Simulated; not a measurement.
# A bilayer of two InP sheets of the honeycomb type: a line through a two-coordinate scan

Method: DFT PBE+D3(BJ), scalar-relativistic, plane waves, PAW.

**1. The system as given**

Symmetry: P3m1, No. 156, trigonal system. Conventional cell: a = 4.202 Å, b = 4.202 Å, c = 18.508 Å, α = 90.00°, β = 90.00°, γ = 120.00°. In (site symmetry 3m) is surrounded by 3 P at 2.48 Å. P (site symmetry 3m) is surrounded by 3 In at 2.48 Å.

Structure file:

```xyz
4
Lattice="4.2025 0.0000 0.0000 -2.1012 3.6395 0.0000 0.0000 0.0000 18.5081" Properties=species:S:1:pos:R:3 pbc="T T T"
In    0.0000    2.4263    5.0040
P     2.1012    1.2132    4.5000
In   -2.1012    3.6395    9.3181
P     0.0000    2.4263    8.8140
```

This is the start of the line's first point, built on a substrate relaxed beforehand with the same method.

**2. What is varied**

Atoms count from 1 in the order of the input.

The upper layer of a bilayer is slid over the lower one; relaxed at each slide: nothing; the origin of the map has P4 above In1; the distance between the facing planes is held at 3.81 Å.

- slide of the upper layer along the first cell vector, from P4 above In1: 9 values from 0.000 to 0.889, periodic
- slide of the upper layer along the second cell vector, from P4 above In1: 9 values from 0.000 to 0.889, periodic

Nothing else is relaxed. Points are written as (first, second).

The two vectors of the plane (Å): (4.202, 0.000, 0.000); (-2.101, 3.639, 0.000).

**3. Point (0/9, 0/9) of the map's two axes**

A dipole layer in the vacuum cancels the field that periodic copies would set up if the slab's two faces differ.

input.yaml reads:

```yaml
crystal:
  lattice:
    - [4.2024829553, 0.0, 0.0]
    - [-2.1012414776, 3.6394569983, 0.0]
    - [0.0, 0.0, 18.5080515174]
  atoms:
    - { symbol: In, position: [0.3333333333, 0.6666666667, 0.2703702091] }
    - { symbol: P, position: [0.6666666667, 0.3333333333, 0.2431374257] }
    - { symbol: In, position: [0.0, 1.0, 0.5034593463] }
    - { symbol: P, position: [0.3333333333, 0.6666666667, 0.4762265628] }
basis:
  ecutwfc: 420
kpoints:
  mp_grid: { grid: [9, 9, 1] }
hamiltonian:
  xc: pbe
  dispersion: d3bj
scf:
  occupations: { method: gaussian, width: 0.05 }
output:
  forces: true
  eigenvalues: true
efield:
  axis: 3
  dipole_correction: true
  ramp_width: 0.04
```

Command:

```
> dft run input.yaml --threads 1 --pin off --max-ram 3072MiB --backend cpu --events-out ev --progress --plain --runs-dir out
```

**Question.** How long does this run take on 1 thread of Intel Xeon Platinum 8488C (Sapphire Rapids), shared host, and how much memory does it need?

About 5.1 s, with a peak of 0.48 GiB.
